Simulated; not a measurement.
# One shape, several levels: triplet SiHCl3

We compute a comparison of 3 runs (U-r2SCAN/STO-3G, UCAM-B3LYP/STO-3G, UCCSDT/STO-3G) of triplet SiHCl3. 

The calculation is run with an electronic-structure code.

## Step 1: The system as given

The species is SiHCl3 (5 atoms), meant as a triplet with charge 0. SMILES of the parent species: `Cl[SiH](Cl)Cl`. The shape is that of a PBE0-D4/def2-TZVP optimisation. That shape belongs to the parent species and isn't relaxed for this state.

Bond lengths: Cl1–Si2 2.030 Å, Si2–Cl3 2.030 Å, Si2–Cl4 2.030 Å, Si2–H5 1.469 Å. Angles: Cl1–Si2–Cl3 109.5°, Cl1–Si2–Cl4 109.5°, Cl3–Si2–Cl4 109.5°, Cl1–Si2–H5 109.5°, Cl3–Si2–H5 109.4°, Cl4–Si2–H5 109.4°.

## Step 2: The energy at U-r2SCAN/STO-3G (run 1)

The input, molecule.yaml:

```yaml
crystal:
  periodic: [false, false, false]
  atoms:
    - {symbol: Cl, position_ang: [1.690930, -0.571430, 0.891880]}
    - {symbol: Si, position_ang: [-0.081300, -0.012690, 0.075440]}
    - {symbol: Cl, position_ang: [0.017700, 1.933700, -0.491290]}
    - {symbol: Cl, position_ang: [-0.476020, -1.170520, -1.544190]}
    - {symbol: H, position_ang: [-1.151310, -0.179060, 1.068150]}
basis:
  gaussian:
    orbitals: STO-3G
magnetization:
  spin_polarized: true
  initial_magnetization: 2
hamiltonian:
  xc: {name: r2SCAN}
accuracy: high
```

Launch:

```sh
$ dft run molecule.yaml --threads 1 --pin off --max-ram 3480MiB --events-out events.jsonl --progress --plain --runs-dir runs
```

The program printed:

```text
Warning: RAYON_NUM_THREADS=1 ignored (pool sized by the plan → 1); use --threads N
Functional definition: r2SCAN
  name "r2SCAN"
  parameter k0 = 0.174
  parameter k1 = 0.065
  parameter a1 = 4.9479
  exchange = r2scan_x(k0 = k0, k1 = k1, a1 = a1)
  correlation = r2scan_c
712 factors; integrals over basis functions are off by at most 2.0e-8 eV
mean field evaluation 1: about -44953.3969 eV, gradient 1.7e1 eV
mean field evaluation 2: about -44951.9318 eV, gradient 2.2e1 eV
mean field evaluation 4: about -44955.6186 eV, gradient 6.6e0 eV
mean field evaluation 8: about -44956.2822 eV, gradient 2.7e0 eV
mean field evaluation 16: about -44956.4139 eV, gradient 5.0e-2 eV
mean field evaluation 32: about -44955.9100 eV, gradient 4.3e0 eV
mean field evaluation 64: about -44956.3184 eV, gradient 2.2e0 eV
mean field evaluation 96: about -44956.4235 eV, gradient 2.7e-3 eV
mean field -44956.42349760 eV, -1652.1180909786 hartree, gradient 2.7e-8 eV, S^2 2.001109; 10 other end points of the search recorded, 0 dependent functions left out
reference -44956.42349823 eV, -1652.1180910018 hartree; 34, 32 occupied and 3, 5 virtual orbitals, 712 factors
Total energy: -44956.42349823 eV, -1652.1180910018 hartree
```

Wall time 79 s (1 thread of Arm Neoverse V2, shared host); peak memory 0.33 GiB.

## Step 3: The energy at UCAM-B3LYP/STO-3G (run 2)

The input, run.yaml:

```yaml
crystal:
  periodic: [false, false, false]
  atoms:
    - symbol: Cl
      position_ang: [1.690930, -0.571430, 0.891880]
    - symbol: Si
      position_ang: [-0.081300, -0.012690, 0.075440]
    - symbol: Cl
      position_ang: [0.017700, 1.933700, -0.491290]
    - symbol: Cl
      position_ang: [-0.476020, -1.170520, -1.544190]
    - symbol: H
      position_ang: [-1.151310, -0.179060, 1.068150]
basis:
  gaussian:
    orbitals: STO-3G
magnetization:
  spin_polarized: true
  initial_magnetization: 2
hamiltonian:
  xc: {name: CAM-B3LYP}
accuracy: high
```

Launch:

```sh
$ dft run run.yaml --threads 1 --pin off --max-ram 3480MiB --events-out events.jsonl --progress --plain --runs-dir runs
```

The program printed:

```text
Warning: RAYON_NUM_THREADS=1 ignored (pool sized by the plan → 1); use --threads N
Functional definition: CAM-B3LYP
  name "CAM-B3LYP"
  parameter alpha = 0.19
  parameter beta = 0.46
  parameter omega = 0.33/bohr
  parameter ac = 0.81
  exchange = (1 - alpha - beta)*b88_x + beta*b88_x_sr(omega) + alpha*exact_x + beta*exact_x_lr(omega)
  correlation = (1 - ac)*vwn5_c + ac*lyp_c
712 factors; integrals over basis functions are off by at most 2.0e-8 eV
243 factors; integrals over basis functions are off by at most 7.3e-10 eV
mean field evaluation 1: about -44951.7684 eV, gradient 1.7e1 eV
mean field evaluation 2: about -44953.9788 eV, gradient 1.1e1 eV
mean field evaluation 4: about -44955.1644 eV, gradient 4.1e-1 eV
mean field evaluation 8: about -44955.1960 eV, gradient 8.7e-3 eV
mean field evaluation 16: about -44955.1960 eV, gradient 2.2e-4 eV
mean field evaluation 32: about -44955.1960 eV, gradient 2.8e-7 eV
mean field evaluation 64: about -44955.2124 eV, gradient 3.9e-4 eV
mean field evaluation 96: about -44955.1805 eV, gradient 2.4e-1 eV
mean field -44955.21241349 eV, -1652.0735844585 hartree, gradient 5.4e-8 eV, S^2 2.002343; 7 other end points of the search recorded, 0 dependent functions left out
reference -44955.21242855 eV, -1652.0735850117 hartree; 34, 32 occupied and 3, 5 virtual orbitals, 712 factors
Total energy: -44955.21242855 eV, -1652.0735850117 hartree
```

Run time: 30 s. Hardware: 1 thread of Arm Neoverse V2, shared host; peak memory 0.25 GiB.

## Step 4: A single-point energy at UCCSDT/STO-3G (run 3)

The input, in.yaml:

```yaml
crystal:
  periodic: [false, false, false]
  atoms:
    - symbol: Cl
      position_ang: [1.690930, -0.571430, 0.891880]
    - symbol: Si
      position_ang: [-0.081300, -0.012690, 0.075440]
    - symbol: Cl
      position_ang: [0.017700, 1.933700, -0.491290]
    - symbol: Cl
      position_ang: [-0.476020, -1.170520, -1.544190]
    - symbol: H
      position_ang: [-1.151310, -0.179060, 1.068150]
basis:
  gaussian: {orbitals: STO-3G}
magnetization: {spin_polarized: true, initial_magnetization: 2}
correlation: {method: ccsdt, frozen_orbitals: {Cl: 5, H: 0, Si: 5}}
accuracy: high
scf: {omitted_lower_state_checks: [cluster_reference, increment]}
```

Launch:

```sh
$ dft run in.yaml --threads 1 --pin off --max-ram 3480MiB --events-out events.jsonl --progress --plain --runs-dir runs
```

The program printed:

```text
Warning: RAYON_NUM_THREADS=1 ignored (pool sized by the plan → 1); use --threads N
[... 15 lines left out ...]
20 core orbitals not correlated: weight in the atoms' cores, before any rotation towards them, 1.000 or more for the frozen orbitals, at most 0.000 for the correlated occupied ones
[... 243 lines left out ...]
Total energy: -44893.65600886 eV, -1649.8114283125 hartree
Checks for a lower state left out: cluster_reference, increment
```

It took 14 s on 1 thread of Arm Neoverse V2, shared host; peak memory 0.14 GiB.

## Step 5: All runs side by side

| run | level | frozen core orbitals | energy (Eh) | ⟨S²⟩ | wall time |
| --- | --- | --- | --- | --- | --- |
| 1 | U-r2SCAN/STO-3G | – | -1652.118091 | 2.001 | 79 s |
| 2 | UCAM-B3LYP/STO-3G | – | -1652.073585 | 2.002 | 30 s |
| 3 | UCCSDT/STO-3G | 20 | -1649.811428 | 2.003 | 14 s |

## Step 6: Results

| quantity | value |
| --- | --- |
| run 3: total energy | -1649.81143 Eh |
| run 3: correlation energy (20 core orbitals frozen) | -56.0 mEh |
| run 3: ⟨S²⟩ of the reference determinant | 2.003 |
| run 3: T1 diagnostic | 0.082 |

In words: Totals of different functionals can't be ranked against each other. In run 3 the T1 diagnostic is large, so a single reference may not serve. In runs 1, 2, 3 the basis is minimal, so the values are rough and little correlation energy is caught. All runs together took 2.1 min, the longest 79 s.
